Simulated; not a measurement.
# Sb2Pt3: one candidate structure, part 4 of 4

Aim: relax Sb2Pt3 from this start, Zr3Ga2 type (P4/mbm, No. 127), and see where it ends.

DFT PBE, scalar-relativistic, plane waves, PAW. Earlier steps stand in the parts before.

## 5. The relaxation

File input.yaml:

```yaml
crystal:
  lattice:
    - [7.4033030181, 0.0, 0.0]
    - [0.0, 7.4033030181, 0.0]
    - [0.0, 0.0, 3.6191736263]
  atoms:
    - { symbol: Sb, position: [0.3307656524, 0.8307656524, 0.0] }
    - { symbol: Sb, position: [0.1692343476, 0.3307656524, 0.0] }
    - { symbol: Sb, position: [0.6692343476, 0.1692343476, 0.0] }
    - { symbol: Sb, position: [0.8307656524, 0.6692343476, 0.0] }
    - { symbol: Pt, position: [0.0, 0.0, 0.0] }
    - { symbol: Pt, position: [0.5, 0.5, 0.0] }
    - { symbol: Pt, position: [0.134552747, 0.634552747, 0.5] }
    - { symbol: Pt, position: [0.365447253, 0.134552747, 0.5] }
    - { symbol: Pt, position: [0.865447253, 0.365447253, 0.5] }
    - { symbol: Pt, position: [0.634552747, 0.865447253, 0.5] }
basis:
  ecutwfc: 420
kpoints:
  mp_grid: { grid: [6, 6, 10] }
hamiltonian:
  xc: pbe
scf:
  occupations: { method: gaussian, width: 0.1 }
output:
  forces: true
  stress: true
  eigenvalues: true
relax:
  adjacent_minimum: "off"
  f_tol: 0.01
  max_steps: 80
  cell: { stress_tol: 0.05 }
```

The run is started by

```console
> dft run input.yaml --threads 1 --pin off --max-ram 2560MiB --backend cpu --events-out ev --progress --plain --runs-dir out
```

Output:

```text
Warning: RAYON_NUM_THREADS=1 ignored (pool sized by the plan → 1); use --threads N
Engine: dft, x86_64-unknown-linux-gnu
Pseudopotentials: kind: paw
Pseudopotential: Sb, paw, valence charge 15, recommended cutoff 420 eV (normal), Sb.paw
Pseudopotential: Pt, paw, valence charge 18, recommended cutoff 420 eV (normal), Pt.paw
Functional definition: PBE
  parameter kappa = 0.804
  parameter beta = 0.06672455060314922
  exchange = pbe_x(kappa = kappa, mu = beta*pi^2/3)
  correlation = pbe_c(beta = beta)
Crystal: 10 atoms, lattice volume = 198.363 Å³
Basis set: ecut = 420 eV, 3869 PW (Γ), exchange–correlation on 100×100×50 points (8 copies of the dense FFT grid, shifted against one another)
Bands: 101, of which v1, the nominal top of the filled ones, is band 84 counted from 1 (83 counted from 0)
Symmetry: 16 space group operations
Space group: P4/mbm (ITA 127), of the structure as read, at distance tolerance 5.8e-5 Å
k-points: 60 of 360
Non-local potential: Sb, projectors of the file, l = 0: 2, l = 1: 2, l = 2: 2, l = 3: 2
Non-local potential: Pt, projectors of the file, l = 0: 3, l = 1: 2, l = 2: 2, l = 3: 1
PAW form: soft (Blöchl's): semilocal exchange-correlation on the pseudo side does not see the compensation charge
PAW one-centre angular grid: Sb, 590 points (default); XC on 64 Gauss nodes
PAW one-centre angular grid: Pt, 590 points (default); XC on 64 Gauss nodes
Initial density: superposition of atomic densities (neutral atoms: chi_scale 0, normalization atom), corrected by the library's trained network
Initial wavefunctions: pseudopotential atomic-orbital guess
Functional: x = pbe(κ = 0.804, μ = 0.2195149727645171), c = pbe(β = 0.06672455060314922)
SCF iter   1: F=—  HF=-101075.867294 eV  |F-HF|=—  |Δ(HF+E_count)|=         —  Δρ=5.44e-3  dr2=3.05e-2  ethr=1.77e-3  ⟨swp⟩=5.8  Hψ=22399  notcnv=0  defer=43
preconditioner: auto → Kerker (q_TF=auto, 2.654 Å⁻¹)  [metal: Δε(μ)=0.006 eV  Ē_g=7.785 eV  σ=0.100 eV  W_gap=0.04  n_scr=70 (ndim 8)  ℏωp=23.6 eV  f_vac=0.000  D(μ)=9.32/eV (n_scr^D=78)]
SCF iter   2: F=—  HF=-101075.866675 eV  |F-HF|=—  |Δ(HF+E_count)|=   6.19e-4  Δρ=2.96e-3  dr2=1.08e-2  ethr=1.82e-5  ⟨swp⟩=2.0  Hψ=7455  notcnv=0  defer=56
SCF iter   3: F=—  HF=-101075.866324 eV  |F-HF|=—  |Δ(HF+E_count)|=   3.51e-4  Δρ=4.44e-4  dr2=4.36e-4  ethr=6.42e-6  ⟨swp⟩=2.0  Hψ=7874  notcnv=0  defer=56
SCF iter   4: F=—  HF=-101075.866303 eV  |F-HF|=—  |Δ(HF+E_count)|=   2.11e-5  Δρ=1.20e-4  dr2=4.12e-5  ethr=2.60e-7  ⟨swp⟩=2.2  Hψ=8799  notcnv=0  defer=56
SCF iter   5: F=—  HF=-101075.866280 eV  |F-HF|=—  |Δ(HF+E_count)|=   2.23e-5  Δρ=4.44e-5  dr2=5.35e-6  ethr=2.45e-8  ⟨swp⟩=2.1  Hψ=8409  notcnv=0  defer=56
SCF iter   6: F=—  HF=-101075.866280 eV  |F-HF|=—  |Δ(HF+E_count)|=   1.33e-7  Δρ=1.28e-5  dr2=4.96e-7  ethr=3.18e-9  ⟨swp⟩=2.0  Hψ=7895  notcnv=0  defer=56
SCF iter   7: F=-101075.866280 eV  HF=-101075.866280 eV  |F-HF|=1.92e-8  |Δ(HF+E_count)|=   1.62e-8  Δρ=3.74e-6  dr2=5.25e-8  ethr=5.95e-11  ⟨swp⟩=9.1  Hψ=25686  notcnv=0
SCF 1 converged in 7 iterations: F = -101075.866280 eV  dr2 = 5.25e-8
relax step   1: F+E_penalty+E_count = -101075.86628036 eV  Δ(F+E_penalty+E_count) = +0.000e0 eV  max|allowed force component| = 2.232e-2 eV/Å  Δτ_max = 0.0000 Å  P = +0.139 GPa  Ω = 198.363 Å³  (7 SCF iters, dr2 threshold 1.00e-7 eV, accepted)
Crystal: 10 atoms, lattice volume = 198.784 Å³
Basis set: ecut = 420 eV, 3877 PW (Γ), exchange–correlation on 100×100×50 points (8 copies of the dense FFT grid, shifted against one another)
Initial density: handed on by an earlier stage of this run
Initial wavefunctions: those handed on with the density
iter 1 solved again at ethr=3.97e-7 eV; its pass at ethr=3.10e-3 eV (dr2=6.67e-4 eV) is discarded
SCF iter   1: F=—  HF=-101075.866835 eV  |F-HF|=—  |Δ(HF+E_count)|=         —  Δρ=5.22e-4  dr2=3.85e-4  ethr=3.97e-7  ⟨swp⟩=3.0  Hψ=27513  notcnv=0
preconditioner: auto → Kerker (q_TF=auto, 2.653 Å⁻¹)  [metal: Δε(μ)=0.007 eV  Ē_g=7.766 eV  σ=0.100 eV  W_gap=0.04  n_scr=70 (ndim 8)  ℏωp=23.6 eV  f_vac=0.000  D(μ)=9.49/eV (n_scr^D=78)]
SCF iter   2: F=—  HF=-101075.866777 eV  |F-HF|=—  |Δ(HF+E_count)|=   5.82e-5  Δρ=2.69e-4  dr2=1.16e-4  ethr=2.29e-7  ⟨swp⟩=1.0  Hψ=6060  notcnv=0
SCF iter   3: F=—  HF=-101075.866759 eV  |F-HF|=—  |Δ(HF+E_count)|=   1.82e-5  Δρ=4.63e-5  dr2=6.34e-6  ethr=6.90e-8  ⟨swp⟩=2.8  Hψ=9941  notcnv=0
SCF iter   4: F=—  HF=-101075.866758 eV  |F-HF|=—  |Δ(HF+E_count)|=   5.53e-7  Δρ=1.24e-5  dr2=5.25e-7  ethr=3.78e-9  ⟨swp⟩=2.2  Hψ=8144  notcnv=0
iter 5 did not close the SCF: its close was put off for the readings that it lacked (scf_convergence_deferred on its scf_iter line)
SCF iter   5: F=-101075.866758 eV  HF=-101075.866758 eV  |F-HF|=2.71e-8  |Δ(HF+E_count)|=   1.06e-7  Δρ=3.91e-6  dr2=4.85e-8  ethr=3.12e-10  ⟨swp⟩=2.0  Hψ=9170  notcnv=0
SCF iter   6: F=-101075.866758 eV  HF=-101075.866758 eV  |F-HF|=2.76e-10  |Δ(HF+E_count)|=   6.37e-9  Δρ=1.11e-6  dr2=2.21e-9  ethr=2.88e-11  ⟨swp⟩=2.7  Hψ=20147  notcnv=0
SCF 2 converged in 6 iterations: F = -101075.866758 eV  dr2 = 2.21e-9
relax step   2: F+E_penalty+E_count = -101075.86675806 eV  Δ(F+E_penalty+E_count) = -4.777e-4 eV  max|allowed force component| = 1.021e-2 eV/Å  Δτ_max = 0.0046 Å  P = -0.195 GPa  Ω = 198.784 Å³  energy of the carried Pulay correction = -1.714e-4 eV  (6 SCF iters, dr2 threshold 1.23e-7 eV, accepted)
iter 1 solved again at ethr=1.05e-7 eV; its pass at ethr=3.10e-3 eV (dr2=1.77e-4 eV) is discarded
SCF iter   1: F=—  HF=-101075.867185 eV  |F-HF|=—  |Δ(HF+E_count)|=         —  Δρ=2.27e-4  dr2=1.37e-4  ethr=1.05e-7  ⟨swp⟩=3.0  Hψ=25046  notcnv=0
preconditioner: auto → Kerker (q_TF=auto, 2.654 Å⁻¹)  [metal: Δε(μ)=0.005 eV  Ē_g=7.780 eV  σ=0.100 eV  W_gap=0.03  n_scr=70 (ndim 8)  ℏωp=23.6 eV  f_vac=0.000  D(μ)=9.43/eV (n_scr^D=78)]
SCF iter   2: F=—  HF=-101075.867189 eV  |F-HF|=—  |Δ(HF+E_count)|=   4.01e-6  Δρ=1.21e-4  dr2=4.02e-5  ethr=8.15e-8  ⟨swp⟩=1.0  Hψ=6060  notcnv=0
SCF iter   3: F=—  HF=-101075.867152 eV  |F-HF|=—  |Δ(HF+E_count)|=   3.69e-5  Δρ=1.96e-5  dr2=1.14e-6  ethr=2.39e-8  ⟨swp⟩=2.0  Hψ=7777  notcnv=0
iter 4 did not close the SCF: its close was put off for the readings that it lacked (scf_convergence_deferred on its scf_iter line)
SCF iter   4: F=-101075.867152 eV  HF=-101075.867152 eV  |F-HF|=3.29e-8  |Δ(HF+E_count)|=   1.80e-7  Δρ=4.22e-6  dr2=6.02e-8  ethr=6.79e-10  ⟨swp⟩=2.0  Hψ=8256  notcnv=0
iter 5 did not close the SCF: its close was put off for the readings that it lacked (scf_convergence_deferred on its scf_iter line)
SCF iter   5: F=-101075.867152 eV  HF=-101075.867152 eV  |F-HF|=4.47e-9  |Δ(HF+E_count)|=   8.96e-9  Δρ=1.28e-6  dr2=6.48e-9  ethr=3.58e-11  ⟨swp⟩=2.0  Hψ=8501  notcnv=0
SCF iter   6: F=-101075.867152 eV  HF=-101075.867152 eV  |F-HF|=3.78e-10  |Δ(HF+E_count)|=   1.41e-9  Δρ=4.40e-7  dr2=6.06e-10  ethr=3.86e-12  ⟨swp⟩=1.8  Hψ=16843  notcnv=0
SCF 3 converged in 6 iterations: F = -101075.867152 eV  dr2 = 6.06e-10
relax step   3: F+E_penalty+E_count = -101075.86715228 eV  Δ(F+E_penalty+E_count) = -3.942e-4 eV  max|allowed force component| = 8.760e-3 eV/Å  Δτ_max = 0.0010 Å  P = +0.072 GPa  Ω = 198.363 Å³  energy of the carried Pulay correction = +1.076e-7 eV  (6 SCF iters, dr2 threshold 1.30e-7 eV, accepted)
[... 12 lines left out ...]
relax step   4: F+E_penalty+E_count = -101075.86716197 eV  Δ(F+E_penalty+E_count) = -9.695e-6 eV  max|allowed force component| = 2.319e-3 eV/Å  Δτ_max = 0.0010 Å  P = +0.007 GPa  Ω = 198.472 Å³  energy of the carried Pulay correction = -4.424e-5 eV  (6 SCF iters, dr2 threshold 1.42e-8 eV, accepted)
Initial wavefunctions: pseudopotential atomic-orbital guess (no wavefunctions were taken with the density)
iter 1 solved again at ethr=6.86e-8 eV; its pass at ethr=3.10e-3 eV (dr2=1.15e-4 eV) is discarded
SCF iter   1: F=—  HF=-101075.867242 eV  |F-HF|=—  |Δ(HF+E_count)|=         —  Δρ=2.20e-5  dr2=3.95e-8  ethr=6.86e-8  ⟨swp⟩=3.9  Hψ=37626  notcnv=0
preconditioner: auto → Kerker (q_TF=auto, 2.654 Å⁻¹)  [metal: Δε(μ)=0.005 eV  Ē_g=7.777 eV  σ=0.100 eV  W_gap=0.03  n_scr=70 (ndim 8)  ℏωp=23.6 eV  f_vac=0.000  D(μ)=9.43/eV (n_scr^D=78)]
SCF iter   2: F=—  HF=-101075.867239 eV  |F-HF|=—  |Δ(HF+E_count)|=   3.34e-6  Δρ=1.11e-5  dr2=9.23e-9  ethr=2.35e-11  ⟨swp⟩=2.8  Hψ=11403  notcnv=0
SCF iter   3: F=—  HF=-101075.867240 eV  |F-HF|=—  |Δ(HF+E_count)|=   9.98e-7  Δρ=7.00e-7  dr2=1.94e-10  ethr=5.50e-12  ⟨swp⟩=2.0  Hψ=8587  notcnv=0
iter 4 did not close the SCF: its close was put off for the readings that it lacked (scf_convergence_deferred on its scf_iter line)
SCF iter   4: F=-101075.867240 eV  HF=-101075.867240 eV  |F-HF|=1.46e-11  |Δ(HF+E_count)|=   2.55e-9  Δρ=1.23e-7  dr2=2.12e-11  ethr=1.00e-12  ⟨swp⟩=1.0  Hψ=6060  notcnv=0
iter 5 did not close the SCF: its close was put off for the readings that it lacked (scf_convergence_deferred on its scf_iter line)
SCF iter   5: F=-101075.867240 eV  HF=-101075.867240 eV  |F-HF|=0.00e0  |Δ(HF+E_count)|=  1.46e-11  Δρ=2.64e-8  dr2=2.80e-12  ethr=1.00e-12  ⟨swp⟩=1.0  Hψ=6060  notcnv=0
iter 6 did not close the SCF: its close was put off for the readings that it lacked (scf_convergence_deferred on its scf_iter line)
SCF iter   6: F=-101075.867240 eV  HF=-101075.867240 eV  |F-HF|=2.91e-11  |Δ(HF+E_count)|=  4.37e-11  Δρ=9.98e-9  dr2=4.61e-13  ethr=1.00e-12  ⟨swp⟩=1.0  Hψ=6060  notcnv=0
iter 7 did not close the SCF: its close was put off for the readings that it lacked (scf_convergence_deferred on its scf_iter line)
SCF iter   7: F=-101075.867240 eV  HF=-101075.867240 eV  |F-HF|=4.37e-11  |Δ(HF+E_count)|=  2.91e-11  Δρ=2.93e-9  dr2=2.00e-14  ethr=1.00e-12  ⟨swp⟩=1.0  Hψ=6060  notcnv=0
SCF iter   8: F=-101075.867240 eV  HF=-101075.867240 eV  |F-HF|=1.46e-11  |Δ(HF+E_count)|=    0.00e0  Δρ=9.75e-10  dr2=2.30e-15  ethr=1.00e-12  ⟨swp⟩=1.1  Hψ=12384  notcnv=0
SCF 5 converged in 8 iterations: F = -101075.867240 eV  dr2 = 2.30e-15
relax step   5: F+E_penalty+E_count = -101075.86723990 eV  Δ(F+E_penalty+E_count) = -7.792e-5 eV  max|allowed force component| = 2.312e-3 eV/Å  Δτ_max = 0.0000 Å  P = +0.006 GPa  Ω = 198.472 Å³  stress off target by 1.38e-2 GPa  SCF on the basis re-selected at this cell (its energy is not comparable with the rows above)  (8 SCF iters)
basis re-selected at this cell: Δ(F+E_penalty+E_count) = -7.792e-5 eV, ΔP = -0.001 GPa vs the last step (what re-selecting the basis moved, of the pressure what is left beyond the Pulay correction that the steps carried, after the strain that the cell walked since its last selection, with what the two solves' SCF thresholds leave and, on support functions, any second-order correction that the steps lacked; it is no measure of the basis error at this ecutwfc). This SCF's stress stands 1.38e-2 GPa from its target on what of the cell is left free (relax.cell.stress_tol is 5.00e-2 GPa) and its largest allowed force component is 2.31e-3 eV/Å (relax.f_tol is 1.00e-2 eV/Å): within both
SCF converged after 8 iterations
Free energy (F): -101075.867240 eV
Harris-Foulkes:  -101075.867240 eV  (|F-HF|=1.46e-11)
Internal energy: -101075.820114 eV  (E = F + TS)
E sigma→0 (E₀):  -101075.843677 eV
Entropy (-TS):   -0.047126 eV (-4.713 meV/atom)
Fermi energy:    16.808924 eV
--- Per-component energies (eV) ---
  E_band       = -1722.639764
  E_kinetic    = 4668.107981
  E_local      = -16330.637070  (includes V_loc(G=0)·N_el)
  E_nonlocal   = 2663.551770
  E_hartree    = 6603.748280
  E_xc         = -2124.662353
  E_vxc        = -2202.316332  (∫ρ·V_xc dr)
  E_paw        = -75037.912162  (= ΣΔE_a)
  E_vpaw       = -3728.843876  (= ΣTr[D̂ρ^β])
  E_aug_tail   = 0.001200  (compensation charges beyond the density's cutoff)
  E_ewald      = -21518.017761
  E_smearing   = -0.047126  (= −TS)
  E_closure    = -0.000000  (closes the sum)
  Σ components = -101075.867240   (vs F -101075.867240, Δ=0.00e0)
--- Forces (eV/Å), atoms counted from 1 ---
  atom   1  Sb    -0.00030189    -0.00030189     0.00000000
  atom   2  Sb     0.00030189    -0.00030189     0.00000000
  atom   3  Sb     0.00030189     0.00030189     0.00000000
  atom   4  Sb    -0.00030189     0.00030189    -0.00000000
  atom   5  Pt     0.00000000     0.00000000     0.00000000
  atom   6  Pt     0.00000000    -0.00000000     0.00000000
  atom   7  Pt     0.00231200     0.00231200    -0.00000000
  atom   8  Pt    -0.00231200     0.00231200    -0.00000000
  atom   9  Pt    -0.00231200    -0.00231200     0.00000000
  atom  10  Pt     0.00231200    -0.00231200     0.00000000
  max |Σ_I F_I| component: 4.77e-18 eV/Å
--- Stress (GPa, compression-positive) ---
        0.013833      -0.000000      -0.000000
       -0.000000       0.013833      -0.000000
       -0.000000      -0.000000      -0.008168
  P = ⅓ Tr σ = 0.0065 GPa (0.065 kbar)
--- Band table (eV; the first three rows and the last of 60) ---
  k-point 0: bands = ["-81.2764", "-81.2764", "-81.2719", "-81.2719", "-80.9771", "-80.9771", "-35.7025", "-35.7007", "-35.5948", "-35.5948", "-35.5550", "-35.5549", "-35.5449", "-35.5449", "-35.4465", "-35.4465", "-35.4337", "-35.4326", "-35.3823", "-35.3823", "-35.3795", "-35.3795", "-34.9890", "-34.9889", "-12.6614", "-12.6528", "-12.6496", "-12.6496", "-12.6484", "-12.6425", "-12.6401", "-12.6401", "-12.6388", "-12.6376", "-12.6260", "-12.6241", "-12.6241", "-12.6184", "-12.6184", "-12.6134", "-12.6130", "-12.6108", "-12.6108", "-12.6091", "4.2927", "6.2279", "6.2724", "6.2724", "9.1652", "10.3156", "11.1444", "11.1444", "11.9518", "12.0902", "12.3447", "12.4980", "12.5344", "12.7330", "12.7330", "12.9217", "12.9217", "13.3057", "13.5154", "13.7614", "13.7761", "13.8327", "14.0465", "14.0465", "14.1040", "14.1040", "14.1399", "14.3081", "14.4579", "14.6468", "14.9051", "14.9232", "14.9232", "15.0746", "15.1998", "15.1998", "15.2558", "15.2558", "16.1542", "16.6400", "18.3138", "18.7333", "18.7333", "19.8605", "20.1054", "20.5000", "20.5000", "20.5264", "20.5264", "20.8438", "22.9435", "23.0419", "23.3694", "23.3694", "23.7996", "24.1591", "24.1591"]
  k-point 1: bands = ["-81.2764", "-81.2764", "-81.2719", "-81.2719", "-80.9771", "-80.9771", "-35.7024", "-35.7007", "-35.5948", "-35.5948", "-35.5560", "-35.5560", "-35.5460", "-35.5460", "-35.4461", "-35.4461", "-35.4337", "-35.4325", "-35.3822", "-35.3822", "-35.3798", "-35.3798", "-34.9898", "-34.9897", "-12.6581", "-12.6499", "-12.6485", "-12.6464", "-12.6464", "-12.6444", "-12.6409", "-12.6409", "-12.6385", "-12.6372", "-12.6261", "-12.6236", "-12.6236", "-12.6183", "-12.6183", "-12.6139", "-12.6132", "-12.6118", "-12.6118", "-12.6100", "4.4083", "6.2747", "6.3505", "6.3505", "9.3035", "10.3310", "11.2445", "11.2445", "11.9195", "11.9796", "12.2415", "12.4059", "12.5798", "12.5798", "12.6086", "12.9557", "12.9557", "13.1058", "13.3924", "13.7355", "13.9231", "13.9964", "13.9964", "14.0806", "14.0806", "14.1250", "14.2827", "14.4087", "14.4124", "14.8359", "14.8359", "14.8676", "14.9162", "15.0675", "15.0675", "15.1173", "15.5819", "15.5819", "15.9882", "16.1360", "18.4001", "18.5357", "18.5357", "19.5079", "19.5079", "19.7988", "20.1833", "20.6355", "21.4629", "21.4629", "22.1847", "23.0356", "23.1552", "23.1552", "23.9447", "24.2969", "24.6418"]
  k-point 2: bands = ["-81.2764", "-81.2764", "-81.2719", "-81.2719", "-80.9771", "-80.9771", "-35.7020", "-35.7006", "-35.5945", "-35.5945", "-35.5589", "-35.5587", "-35.5488", "-35.5488", "-35.4451", "-35.4451", "-35.4336", "-35.4323", "-35.3819", "-35.3819", "-35.3803", "-35.3803", "-34.9920", "-34.9919", "-12.6497", "-12.6491", "-12.6487", "-12.6443", "-12.6433", "-12.6433", "-12.6380", "-12.6380", "-12.6358", "-12.6355", "-12.6265", "-12.6224", "-12.6224", "-12.6181", "-12.6181", "-12.6157", "-12.6143", "-12.6143", "-12.6130", "-12.6123", "4.7447", "6.4014", "6.5716", "6.5716", "9.7085", "10.3595", "11.4764", "11.5024", "11.5024", "11.9589", "12.0429", "12.0847", "12.2428", "12.2428", "12.7026", "12.9771", "12.9771", "13.1373", "13.1864", "13.8004", "13.8419", "13.8419", "14.0383", "14.0383", "14.1271", "14.2835", "14.3498", "14.5354", "14.5551", "14.7280", "14.7280", "14.9723", "15.1219", "15.1219", "15.2303", "15.2592", "15.5833", "15.9271", "15.9271", "16.1039", "17.6975", "17.6975", "18.3670", "18.6887", "19.2515", "19.2515", "20.2698", "20.4147", "21.7839", "21.7899", "21.9841", "21.9841", "22.2567", "22.2567", "23.6066", "23.8685", "24.5995"]
  k-point 59: bands = ["-81.2763", "-81.2763", "-81.2718", "-81.2718", "-80.9770", "-80.9770", "-35.7006", "-35.7006", "-35.5939", "-35.5939", "-35.5666", "-35.5666", "-35.5555", "-35.5555", "-35.4428", "-35.4428", "-35.4323", "-35.4323", "-35.3817", "-35.3817", "-35.3814", "-35.3814", "-34.9977", "-34.9977", "-12.6556", "-12.6556", "-12.6487", "-12.6487", "-12.6377", "-12.6377", "-12.6305", "-12.6305", "-12.6209", "-12.6209", "-12.6199", "-12.6199", "-12.6195", "-12.6195", "-12.6178", "-12.6178", "-12.6151", "-12.6151", "-12.6110", "-12.6110", "6.8021", "6.8021", "6.8178", "6.8178", "10.0643", "10.0643", "11.2535", "11.2535", "11.4809", "11.4809", "11.7809", "11.7809", "12.0378", "12.0378", "12.3957", "12.3957", "13.0655", "13.0655", "13.4723", "13.4723", "13.4968", "13.4968", "14.4658", "14.4658", "14.4663", "14.4663", "14.7558", "14.7558", "14.8858", "14.8858", "15.1283", "15.1283", "15.1481", "15.1481", "15.1710", "15.1710", "16.0401", "16.0401", "16.4704", "16.4704", "17.5826", "17.5826", "17.7290", "17.7290", "18.4979", "18.4979", "19.2734", "19.2734", "19.2939", "19.2939", "21.1851", "21.1851", "22.0936", "22.0936", "22.3623", "22.3623", "23.4056"]
--- Relaxed structure (4 steps of the walk, 4 accepted, 1 SCFs on fresh bases) ---
  F+E_penalty+E_count = -101075.86723990 eV   max|allowed force component| = 2.312e-3 eV/Å   (the final SCF, on the basis selected at the relaxed cell)
  cell:  # Å, volume = 198.4716 Å³
    - [7.418976710107089, 2.444814173322367e-34, 1.8336106299917753e-33]
    - [5.5008318899753266e-34, 7.418976710107089, -6.112035433305918e-35]
    - [8.963776326249413e-34, -2.9879254420831374e-35, 3.6058718819005775]
  atoms:
    - { symbol: Sb, position: [0.3310131061724584, 0.8310131061724583, 6.81396739453548e-35] }
    - { symbol: Sb, position: [0.16898689382754165, 0.3310131061724584, 2.6981481629368667e-35] }
    - { symbol: Sb, position: [0.6689868938275416, 0.16898689382754165, 9.936169660121867e-36] }
    - { symbol: Sb, position: [0.8310131061724583, 0.6689868938275416, -7.820056540037356e-35] }
    - { symbol: Pt, position: [-5.1256953746479785e-21, 1.0251390749295931e-20, 6.813967394535478e-35] }
    - { symbol: Pt, position: [0.5, 0.5, 3.488052863950739e-35] }
    - { symbol: Pt, position: [0.13433040364593435, 0.6343304036459342, 0.49999999999999994] }
    - { symbol: Pt, position: [0.3656695963540657, 0.13433040364593435, 0.49999999999999994] }
    - { symbol: Pt, position: [0.8656695963540658, 0.3656695963540657, 0.49999999999999994] }
    - { symbol: Pt, position: [0.6343304036459342, 0.8656695963540658, 0.49999999999999994] }
```

Wall time 9.4 min (1 thread of an x86-64 CPU, shared host); peak memory 1.1 GiB.

The steps of the relaxation:

```csv
step,energy from step 1 (eV/cell),largest force component (eV/Å),pressure (GPa),volume (Å³)
1,0.0000,0.0223,0.14,198.36
2,-0.0005,0.0102,-0.20,198.78
3,-0.0009,0.0088,0.07,198.36
4,-0.0009,0.0023,0.01,198.47
5,-0.0010,0.0023,0.01,198.47
```

Step 1 is the start. Step 5 repeats the geometry before it on a plane-wave basis chosen anew for that cell, so its energy need not be comparable with the rows above.

|  | before | after | change |
| --- | --- | --- | --- |
| a (Å) | 7.403 | 7.419 | +0.2 % |
| b (Å) | 7.403 | 7.419 | +0.2 % |
| c (Å) | 3.619 | 3.606 | -0.4 % |
| volume (Å³/atom) | 19.84 | 19.85 | +0.1 % |
| shortest distance (Å) | 2.738 | 2.740 | +0.1 % |
| space group (0.01 Å) | P4/mbm | P4/mbm | same |

The run keeps the 16 symmetry operations of the start, so it could not have lowered the symmetry.

## 6. Results

This closing draws on all 4 parts. Changes of volume or cell count from the first structure of part 1.

Formation energies count from the elements, computed with the same settings in runs not shown here.

```
                          quantity                                                                      value
                              cell  a = 7.419 Å, b = 7.419 Å, c = 3.606 Å, α = 90.00°, β = 90.00°, γ = 90.00°
                       space group                                                           P4/mbm (No. 127)
                            volume                                                              19.85 Å³/atom
                   gap on the mesh                                                               none (metal)
formation energy from the elements                                                             +0.021 eV/atom
```

What this shows: The space group stayed P4/mbm, and from the first guess the volume went from 20.96 to 19.85 Å³/atom. The formation energy of +0.02 eV/atom is positive, so the elements lie lower than this structure; another structure of the compound can lie lower. The runs treat Pt, Sb without spin-orbit coupling.
